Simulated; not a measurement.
**ZnCSb2: the cell at several levels of theory**

Aim: relax ZnCSb2, ordered on the zincblende lattice (R3m) with 4 atoms a cell with PBE and r2SCAN and see how far the functionals disagree on the cell. This is a trial cell built on a prototype, not taken from a measured structure, and it needn't be the compound's ground state.

Code: an electronic-structure code. PAW datasets, plane waves, zero pressure. Note: simulated data, non-magnetic, for a generated structure that need not be the stable one.

**1. The system as given**

This is the cell as the run starts from it, not yet at rest; its lengths are not the crystal's.

It is trigonal, R3m (No. 160); conventional cell a = 3.820 Å, c = 18.716 Å, 19.71 Å³ an atom. Around Zn lie 4 Sb at 2.34 Å; around C lie 4 Sb at 2.34 Å; around Sb lie 1 C at 2.34 Å and 3 Zn at 2.34 Å; around Sb lie 1 Zn at 2.34 Å and 3 C at 2.34 Å.

Structure file:

Space group R3m:H (No. 160). a = 3.820 Å, b = 3.820 Å, c = 18.716 Å, α = 90.00°, β = 90.00°, γ = 120.00°
| atom | site | symmetry | x | y | z |
| --- | --- | --- | --- | --- | --- |
| Zn | 3a | 3m | 0.0000 | 0.0000 | 0.0000 |
| C | 3a | 3m | 0.3333 | 0.6667 | 0.1667 |
| Sb | 3a | 3m | 0.3333 | 0.6667 | 0.0417 |
| Sb | 3a | 3m | 0.6667 | 0.3333 | 0.2083 |

**2. Relaxation with PBE**

Contents of input.yaml:

```yaml
crystal:
  lattice:
    - [1.9101937511, 1.1028508764, 6.2386666667]
    - [-1.9101937511, 1.1028508764, 6.2386666667]
    - [0.0, -2.2057017528, 6.2386666667]
  atoms:
    - { symbol: Zn, position: [1.0, 0.0, 0.0] }
    - { symbol: C, position: [0.5, 0.5, 0.5] }
    - { symbol: Sb, position: [0.375, 0.375, 0.375] }
    - { symbol: Sb, position: [0.875, 0.875, 0.875] }
kpoints:
  mp_grid: { grid: [8, 8, 8] }
hamiltonian:
  xc: pbe
scf:
  occupations: { method: fermi_dirac, width: 0.02 }
relax:
  f_tol: 0.005
  cell: {}
```

Launch:

```bash
$ dft run input.yaml --threads 2 --pin off --max-ram 2211MiB --backend cpu --events-out ev --progress --plain --runs-dir out
```

The log of the run:

```text
Warning: RAYON_NUM_THREADS=2 ignored (pool sized by the plan → 2); use --threads N
basis.fft_grid_basis auto: the FFT boxes are laid along the combinations [[1, 0, -1], [0, 1, -1], [0, 0, 1]] of the cell's own vectors, 3.820, 3.820 and 6.617 Å long. The dense box has 27×27×45 points. Along the cell's own vectors, as sized, it would have 45×45×45, 2.78 times as many. Of the 6 symmetry operations that the crystal satisfies within crystal.symmetry.tolerance (time reversal apart; of a slab, those that keep its plane) the dense box along the cell's own vectors carries 6, and the one as laid loses 4 of those. basis.fft_grid_basis: typed keeps the cell's own vectors: state it where this run's energies or levels are differenced outside the engine with another run's, or held beside a run that keeps those vectors.
Engine: dft, aarch64-unknown-linux-gnu
Pseudopotentials: kind: paw
Pseudopotential: Zn, paw, valence charge 12, recommended cutoff 420 eV (normal), Zn.paw
Pseudopotential: C, paw, valence charge 4, recommended cutoff 420 eV (normal), C.paw
Pseudopotential: Sb, paw, valence charge 15, recommended cutoff 420 eV (normal), Sb.paw
Functional definition: PBE
  parameter kappa = 0.804
  parameter beta = 0.06672455060314922
  exchange = pbe_x(kappa = kappa, mu = beta*pi^2/3)
  correlation = pbe_c(beta = beta)
Crystal: 4 atoms, lattice volume = 78.856 Å³
Basis set: ecut = 420 eV, 1527 PW (Γ), FFT grids on a1−a3, a2−a3, a3, exchange–correlation on 54×54×90 points (8 copies of the dense FFT grid, shifted against one another)
Bands: 28, of which v1, the nominal top of the filled ones, is band 23 counted from 1 (22 counted from 0)
Symmetry: 6 space group operations
Space group: R3m (ITA 160), of the structure as read, at distance tolerance 4.3e-5 Å
k-points: 65 of 512 (time reversal used)
Non-local potential: Zn, projectors of the file, l = 0: 2, l = 1: 2, l = 2: 3, l = 3: 1
Non-local potential: C, projectors of the file, l = 0: 2, l = 1: 2, l = 2: 1
Non-local potential: Sb, projectors of the file, l = 0: 2, l = 1: 2, l = 2: 2, l = 3: 2
PAW form: soft (Blöchl's): semilocal exchange-correlation on the pseudo side does not see the compensation charge
PAW one-centre angular grid: Zn, 590 points (default); XC on 64 Gauss nodes
PAW one-centre angular grid: C, 110 points (default); XC on 64 Gauss nodes
PAW one-centre angular grid: Sb, 590 points (default); XC on 64 Gauss nodes
Initial density: superposition of atomic densities (neutral atoms: chi_scale 0, normalization atom), corrected by the library's trained network
Initial wavefunctions: pseudopotential atomic-orbital guess
Functional: x = pbe(κ = 0.804, μ = 0.2195149727645171), c = pbe(β = 0.06672455060314922)
SCF iter   1: F=—  HF=-16534.677071 eV  |F-HF|=—  |Δ(HF+E_count)|=         —  Δρ=6.18e-3  dr2=9.46e-2  ethr=1.77e-3  ⟨swp⟩=6.6  Hψ=8575  notcnv=0
preconditioner: auto → LDOS  [metal: Δε(μ)=0.035 eV  Ē_g=9.866 eV  σ=0.020 eV  W_gap=0.41  n_scr=22 (ndim 8)  ℏωp=21.3 eV  f_vac=0.013  D(μ)=1.54/eV (n_scr^D=2)  β→1.0]
SCF iter   2: F=—  HF=-16534.666733 eV  |F-HF|=—  |Δ(HF+E_count)|=   1.03e-2  Δρ=5.49e-3  dr2=2.13e-2  ethr=2.06e-4  ⟨swp⟩=3.5  Hψ=3879  notcnv=0  defer=35
SCF iter   3: F=—  HF=-16534.660916 eV  |F-HF|=—  |Δ(HF+E_count)|=   5.82e-3  Δρ=2.85e-3  dr2=4.23e-3  ethr=4.63e-5  ⟨swp⟩=3.0  Hψ=3791  notcnv=0  defer=35
SCF iter   4: F=—  HF=-16534.659178 eV  |F-HF|=—  |Δ(HF+E_count)|=   1.74e-3  Δρ=4.47e-4  dr2=4.20e-4  ethr=9.19e-6  ⟨swp⟩=2.0  Hψ=3289  notcnv=0  defer=34
SCF iter   5: F=—  HF=-16534.659100 eV  |F-HF|=—  |Δ(HF+E_count)|=   7.77e-5  Δρ=1.28e-4  dr2=1.57e-5  ethr=9.13e-7  ⟨swp⟩=2.0  Hψ=3165  notcnv=0  defer=34
SCF iter   6: F=—  HF=-16534.659097 eV  |F-HF|=—  |Δ(HF+E_count)|=   3.49e-6  Δρ=5.48e-5  dr2=3.56e-6  ethr=3.41e-8  ⟨swp⟩=3.0  Hψ=3366  notcnv=0  defer=34
SCF iter   7: F=—  HF=-16534.659097 eV  |F-HF|=—  |Δ(HF+E_count)|=   3.38e-7  Δρ=1.20e-5  dr2=1.84e-7  ethr=7.74e-9  ⟨swp⟩=3.1  Hψ=3314  notcnv=0  defer=34
SCF iter   8: F=-16534.659097 eV  HF=-16534.659097 eV  |F-HF|=5.23e-9  |Δ(HF+E_count)|=   4.18e-8  Δρ=3.45e-6  dr2=1.04e-8  ethr=2.17e-10  ⟨swp⟩=5.0  Hψ=6814  notcnv=0
SCF 1 converged in 8 iterations: F = -16534.659097 eV  dr2 = 1.04e-8
relax step   1: F+E_penalty+E_count = -16534.65909689 eV  Δ(F+E_penalty+E_count) = +0.000e0 eV  max|allowed force component| = 2.993e0 eV/Å  Δτ_max = 0.0000 Å  P = +14.355 GPa  Ω = 78.856 Å³  (8 SCF iters, dr2 threshold 1.00e-7 eV, accepted)
Crystal: 4 atoms, lattice volume = 88.303 Å³
Basis set: ecut = 420 eV, 1749 PW (Γ), FFT grids on a1−a3, a2−a3, a3, exchange–correlation on 54×54×90 points (8 copies of the dense FFT grid, shifted against one another)
Initial density: handed on by an earlier stage of this run
Initial wavefunctions: those handed on with the density
iter 1 solved again at ethr=9.38e-4 eV; its pass at ethr=3.10e-3 eV (dr2=4.31e-1 eV) is discarded
SCF iter   1: F=—  HF=-16535.652217 eV  |F-HF|=—  |Δ(HF+E_count)|=         —  Δρ=1.68e-2  dr2=4.31e-1  ethr=9.38e-4  ⟨swp⟩=1.0  Hψ=11489  notcnv=0
preconditioner: auto → LDOS  [metal: Δε(μ)=0.005 eV  Ē_g=9.198 eV  σ=0.020 eV  W_gap=0.06  n_scr=28 (ndim 8)  ℏωp=20.1 eV  f_vac=0.042  D(μ)=2.48/eV (n_scr^D=22)  β→1.0]
SCF iter   2: F=—  HF=-16535.645390 eV  |F-HF|=—  |Δ(HF+E_count)|=   6.83e-3  Δρ=1.64e-2  dr2=1.60e-1  ethr=9.36e-4  ⟨swp⟩=4.1  Hψ=3952  notcnv=0
SCF iter   3: F=—  HF=-16535.605696 eV  |F-HF|=—  |Δ(HF+E_count)|=   3.97e-2  Δρ=9.35e-3  dr2=4.19e-2  ethr=3.49e-4  ⟨swp⟩=3.9  Hψ=4451  notcnv=0  defer=29
SCF iter   4: F=—  HF=-16535.587287 eV  |F-HF|=—  |Δ(HF+E_count)|=   1.84e-2  Δρ=2.62e-3  dr2=4.34e-3  ethr=9.10e-5  ⟨swp⟩=2.4  Hψ=3318  notcnv=0  defer=28
SCF iter   5: F=—  HF=-16535.585725 eV  |F-HF|=—  |Δ(HF+E_count)|=   1.56e-3  Δρ=5.28e-4  dr2=2.21e-4  ethr=9.44e-6  ⟨swp⟩=2.1  Hψ=3335  notcnv=0  defer=27
SCF iter   6: F=—  HF=-16535.585683 eV  |F-HF|=—  |Δ(HF+E_count)|=   4.19e-5  Δρ=1.26e-4  dr2=1.46e-5  ethr=4.80e-7  ⟨swp⟩=2.0  Hψ=2497  notcnv=0  defer=27
SCF iter   7: F=—  HF=-16535.585684 eV  |F-HF|=—  |Δ(HF+E_count)|=   7.96e-7  Δρ=3.36e-5  dr2=1.42e-6  ethr=3.16e-8  ⟨swp⟩=2.0  Hψ=2602  notcnv=0  defer=27
SCF iter   8: F=-16535.585684 eV  HF=-16535.585684 eV  |F-HF|=5.15e-8  |Δ(HF+E_count)|=   7.58e-7  Δρ=1.07e-5  dr2=9.87e-8  ethr=8.70e-10  ⟨swp⟩=5.0  Hψ=7382  notcnv=0
SCF 2 converged in 8 iterations: F = -16535.585684 eV  dr2 = 9.87e-8
relax step   2: F+E_penalty+E_count = -16535.58568441 eV  Δ(F+E_penalty+E_count) = -9.266e-1 eV  max|allowed force component| = 2.658e-1 eV/Å  Δτ_max = 0.1803 Å  P = +2.576 GPa  Ω = 88.303 Å³  energy of the carried Pulay correction = -6.869e-3 eV  (8 SCF iters, dr2 threshold 4.00e-7 eV, accepted)
Crystal: 4 atoms, lattice volume = 91.289 Å³
Basis set: ecut = 420 eV, 1799 PW (Γ), FFT grids on a1−a3, a2−a3, a3, exchange–correlation on 54×54×90 points (8 copies of the dense FFT grid, shifted against one another)
iter 1 solved again at ethr=5.38e-5 eV; its pass at ethr=3.10e-3 eV (dr2=2.47e-2 eV) is discarded
SCF iter   1: F=—  HF=-16535.663940 eV  |F-HF|=—  |Δ(HF+E_count)|=         —  Δρ=4.60e-3  dr2=2.58e-2  ethr=5.38e-5  ⟨swp⟩=1.8  Hψ=11977  notcnv=0
preconditioner: auto → LDOS  [metal: Δε(μ)=0.031 eV  Ē_g=9.007 eV  σ=0.020 eV  W_gap=0.37  n_scr=28 (ndim 8)  ℏωp=19.8 eV  f_vac=0.029  D(μ)=1.78/eV (n_scr^D=10)  β→1.0]
SCF iter   2: F=—  HF=-16535.663261 eV  |F-HF|=—  |Δ(HF+E_count)|=   6.79e-4  Δρ=3.92e-3  dr2=9.33e-3  ethr=5.38e-5  ⟨swp⟩=3.5  Hψ=3775  notcnv=0
SCF iter   3: F=—  HF=-16535.661413 eV  |F-HF|=—  |Δ(HF+E_count)|=   1.85e-3  Δρ=2.79e-3  dr2=3.93e-3  ethr=2.03e-5  ⟨swp⟩=3.0  Hψ=3899  notcnv=0
SCF iter   4: F=—  HF=-16535.659818 eV  |F-HF|=—  |Δ(HF+E_count)|=   1.59e-3  Δρ=9.83e-4  dr2=5.81e-4  ethr=8.55e-6  ⟨swp⟩=2.0  Hψ=3315  notcnv=0  defer=19
SCF iter   5: F=—  HF=-16535.659593 eV  |F-HF|=—  |Δ(HF+E_count)|=   2.26e-4  Δρ=2.32e-4  dr2=3.31e-5  ethr=1.26e-6  ⟨swp⟩=2.3  Hψ=2877  notcnv=0  defer=19
SCF iter   6: F=—  HF=-16535.659587 eV  |F-HF|=—  |Δ(HF+E_count)|=   5.65e-6  Δρ=4.63e-5  dr2=2.18e-6  ethr=7.20e-8  ⟨swp⟩=2.3  Hψ=2921  notcnv=0  defer=19
SCF iter   7: F=-16535.659587 eV  HF=-16535.659587 eV  |F-HF|=4.64e-8  |Δ(HF+E_count)|=   6.39e-9  Δρ=1.14e-5  dr2=1.30e-7  ethr=8.70e-10  ⟨swp⟩=5.1  Hψ=7408  notcnv=0
SCF 3 converged in 7 iterations: F = -16535.659587 eV  dr2 = 1.30e-7
relax step   3: F+E_penalty+E_count = -16535.65958735 eV  Δ(F+E_penalty+E_count) = -7.390e-2 eV  max|allowed force component| = 4.395e-1 eV/Å  Δτ_max = 0.0514 Å  P = +0.010 GPa  Ω = 91.289 Å³  energy of the carried Pulay correction = -8.883e-3 eV  (7 SCF iters, dr2 threshold 4.00e-7 eV, accepted)
[... 12 lines left out ...]
relax step   4: F+E_penalty+E_count = -16535.67892739 eV  Δ(F+E_penalty+E_count) = -1.934e-2 eV  max|allowed force component| = 1.842e-1 eV/Å  Δτ_max = 0.0353 Å  P = +0.299 GPa  Ω = 90.578 Å³  energy of the carried Pulay correction = -8.410e-3 eV  (7 SCF iters, dr2 threshold 4.00e-7 eV, accepted)
[... 9 lines left out ...]
relax step   5: F+E_penalty+E_count = -16535.68053479 eV  Δ(F+E_penalty+E_count) = -1.607e-3 eV  max|allowed force component| = 1.103e-2 eV/Å  Δτ_max = 0.0115 Å  P = +0.075 GPa  Ω = 90.712 Å³  energy of the carried Pulay correction = -8.499e-3 eV  (5 SCF iters, dr2 threshold 4.00e-7 eV, accepted)
[... 10 lines left out ...]
relax step   6: F+E_penalty+E_count = -16535.68050738 eV  Δ(F+E_penalty+E_count) = +2.741e-5 eV  max|allowed force component| = 2.032e-3 eV/Å  Δτ_max = 0.0006 Å  P = +0.010 GPa  Ω = 90.805 Å³  energy of the carried Pulay correction = -8.562e-3 eV  (6 SCF iters, dr2 threshold 2.35e-8 eV, accepted)
[... 13 lines left out ...]
relax step   7: F+E_penalty+E_count = -16535.69344909 eV  Δ(F+E_penalty+E_count) = -1.294e-2 eV  max|allowed force component| = 2.575e-3 eV/Å  Δτ_max = 0.0000 Å  P = +0.130 GPa  Ω = 90.805 Å³  stress off target by 2.23e-1 GPa  SCF on the basis re-selected at this cell (its energy is not comparable with the rows above)  (8 SCF iters)
[... 10 lines left out ...]
relax step   8: F+E_penalty+E_count = -16535.69346799 eV  Δ(F+E_penalty+E_count) = -1.890e-5 eV  max|allowed force component| = 5.757e-3 eV/Å  Δτ_max = 0.0015 Å  P = +0.021 GPa  Ω = 90.955 Å³  energy of the carried Pulay correction = -9.393e-5 eV  (5 SCF iters, dr2 threshold 1.25e-7 eV, accepted)
[... 10 lines left out ...]
relax step   9: F+E_penalty+E_count = -16535.69345066 eV  Δ(F+E_penalty+E_count) = +1.732e-5 eV  max|allowed force component| = 5.863e-4 eV/Å  Δτ_max = 0.0006 Å  P = -0.001 GPa  Ω = 90.993 Å³  energy of the carried Pulay correction = -1.167e-4 eV  (6 SCF iters, dr2 threshold 2.07e-9 eV, accepted)
iter 1 solved again at ethr=4.27e-7 eV; its pass at ethr=3.10e-3 eV (dr2=1.97e-4 eV) is discarded
SCF iter   1: F=—  HF=-16535.693561 eV  |F-HF|=—  |Δ(HF+E_count)|=         —  Δρ=5.61e-6  dr2=1.04e-8  ethr=4.27e-7  ⟨swp⟩=3.0  Hψ=12592  notcnv=0
eigensolver tolerance schedule: the retry pair's looser diagonalisation over-reported the residual by 18977.60 of it (diagonalisation noise at an unbounded share of the residual, at the tolerance the schedule requests for it); recorded, not acted on — ethr = c·dr2/N_el stays at c = 1.0e-1
preconditioner: auto → LDOS  [metal: Δε(μ)=0.025 eV  Ē_g=9.008 eV  σ=0.020 eV  W_gap=0.29  n_scr=28 (ndim 8)  ℏωp=19.8 eV  f_vac=0.021  D(μ)=1.78/eV (n_scr^D=10)  β→1.0]
SCF iter   2: F=—  HF=-16535.693563 eV  |F-HF|=—  |Δ(HF+E_count)|=   2.38e-6  Δρ=4.49e-6  dr2=2.01e-8  ethr=2.25e-11  ⟨swp⟩=4.3  Hψ=5163  notcnv=0
SCF iter   3: F=—  HF=-16535.693563 eV  |F-HF|=—  |Δ(HF+E_count)|=   5.52e-9  Δρ=3.08e-6  dr2=5.02e-9  ethr=2.25e-11  ⟨swp⟩=2.0  Hψ=2595  notcnv=0
SCF iter   4: F=—  HF=-16535.693563 eV  |F-HF|=—  |Δ(HF+E_count)|=   1.86e-9  Δρ=1.01e-6  dr2=1.01e-9  ethr=1.09e-11  ⟨swp⟩=2.0  Hψ=2478  notcnv=0
SCF iter   5: F=—  HF=-16535.693563 eV  |F-HF|=—  |Δ(HF+E_count)|=  3.13e-10  Δρ=3.18e-7  dr2=1.07e-10  ethr=2.20e-12  ⟨swp⟩=2.0  Hψ=2492  notcnv=0
SCF iter   6: F=-16535.693563 eV  HF=-16535.693563 eV  |F-HF|=7.28e-12  |Δ(HF+E_count)|=  2.91e-11  Δρ=4.70e-8  dr2=2.17e-12  ethr=1.00e-12  ⟨swp⟩=5.0  Hψ=6574  notcnv=0
SCF 10 converged in 6 iterations: F = -16535.693563 eV  dr2 = 2.17e-12
relax step  10: F+E_penalty+E_count = -16535.69356316 eV  Δ(F+E_penalty+E_count) = -1.125e-4 eV  max|allowed force component| = 5.848e-4 eV/Å  Δτ_max = 0.0000 Å  P = -0.001 GPa  Ω = 90.993 Å³  stress off target by 1.90e-3 GPa  SCF on the basis re-selected at this cell (its energy is not comparable with the rows above)  (6 SCF iters)
basis re-selected at this cell: Δ(F+E_penalty+E_count) = -1.125e-4 eV, ΔP = -0.000 GPa vs the last step (what re-selecting the basis moved, of the pressure what is left beyond the Pulay correction that the steps carried, after the strain that the cell walked since its last selection, with what the two solves' SCF thresholds leave and, on support functions, any second-order correction that the steps lacked; it is no measure of the basis error at this ecutwfc). This SCF's stress stands 1.90e-3 GPa from its target on what of the cell is left free (relax.cell.stress_tol is 5.00e-2 GPa) and its largest allowed force component is 5.85e-4 eV/Å (relax.f_tol is 5.00e-3 eV/Å): within both
SCF converged after 6 iterations
Free energy (F): -16535.693563 eV
Harris-Foulkes:  -16535.693563 eV  (|F-HF|=7.28e-12)
Internal energy: -16535.691126 eV  (E = F + TS)
E sigma→0 (E₀):  -16535.692345 eV
Entropy (-TS):   -0.002437 eV (-0.609 meV/atom)
Fermi energy:    8.908097 eV
--- Per-component energies (eV) ---
  E_band       = -341.436163
  E_kinetic    = 626.668377
  E_local      = -5327.118210  (includes V_loc(G=0)·N_el)
  E_nonlocal   = 1363.760013
  E_hartree    = 2342.711402
  E_xc         = -460.509836
  E_vxc        = -301.829555  (∫ρ·V_xc dr)
  E_paw        = -11075.051544  (= ΣΔE_a)
  E_vpaw       = -1388.339243  (= ΣTr[D̂ρ^β])
  E_aug_tail   = -0.000360  (compensation charges beyond the density's cutoff)
  E_ewald      = -4006.150968
  E_smearing   = -0.002437  (= −TS)
  E_closure    = 0.000000  (closes the sum)
  Σ components = -16535.693563   (vs F -16535.693563, Δ=0.00e0)
--- Forces (eV/Å), atoms counted from 1 ---
  atom   1  Zn     0.00000000    -0.00000000    -0.00029058
  atom   2  C      0.00000000     0.00000000    -0.00038148
  atom   3  Sb    -0.00000000     0.00000000     0.00008768
  atom   4  Sb    -0.00000000     0.00000000     0.00058493
  max |Σ_I F_I| component: 5.44e-7 eV/Å
--- Stress (GPa, compression-positive) ---
       -0.001902       0.000000      -0.000000
        0.000000      -0.001902       0.000000
       -0.000000       0.000000      -0.000357
  P = ⅓ Tr σ = -0.0014 GPa (-0.014 kbar)
--- Relaxed structure (8 steps of the walk, 8 accepted, 2 SCFs on fresh bases) ---
  F+E_penalty+E_count = -16535.69356316 eV   max|allowed force component| = 5.848e-4 eV/Å   (the final SCF, on the basis selected at the relaxed cell)
  cell:  # Å, volume = 90.9926 Å³
    - [1.9712502659754834, 1.138101871701066, 6.759769327931595]
    - [-1.9712502659754834, 1.138101871701066, 6.759769327931595]
    - [1.5484205241096683e-33, -2.276203743402132, 6.759769327931595]
  atoms:
    - { symbol: Zn, position: [0.9964582204378787, -0.003541779562121261, -0.003541779562121372] }
    - { symbol: C, position: [0.49761284601611017, 0.49761284601611017, 0.4976128460161101] }
    - { symbol: Sb, position: [0.3893812529915097, 0.3893812529915097, 0.38938125299150966] }
    - { symbol: Sb, position: [0.8665476805545015, 0.8665476805545015, 0.8665476805545015] }
```

It took 81 s on 2 threads of Arm Neoverse V1, shared host; peak memory 0.44 GiB.

The steps:

```
step  energy change (meV/atom)  largest force (eV/Å)  pressure (GPa)  volume (Å³/atom)
   1                       0.0                2.9931           14.35            19.714
   2                    -231.6                0.2658            2.58            22.076
   3                    -250.1                0.4395            0.01            22.822
   4                    -255.0                0.1842            0.30            22.645
   5                    -255.4                0.0110            0.07            22.678
   6                    -255.4                0.0020            0.01            22.701
   7                    -258.6                0.0026            0.13            22.701
   8                    -258.6                0.0058            0.02            22.739
   9                    -258.6                0.0006            0.00            22.748
  10                    -258.6                0.0006            0.00            22.748
```

Step 7 solves the same cell on a plane-wave basis chosen anew, so the energy can jump there without a move.

The table lists every geometry solved, with passes on a fresh basis, whose energies don't compare exactly with the rows above.

|  | before | after | change |
| --- | --- | --- | --- |
| a (Å) | 3.820 | 3.943 | +3.20 % |
| c (Å) | 18.716 | 20.279 | +8.35 % |
| volume (Å³/atom) | 19.714 | 22.748 | +15.39 % |
| shortest distance (Å) | 2.340 | 2.195 | -6.18 % |
| space group | R3m | R3m | same |

[end of part 1 of 2]
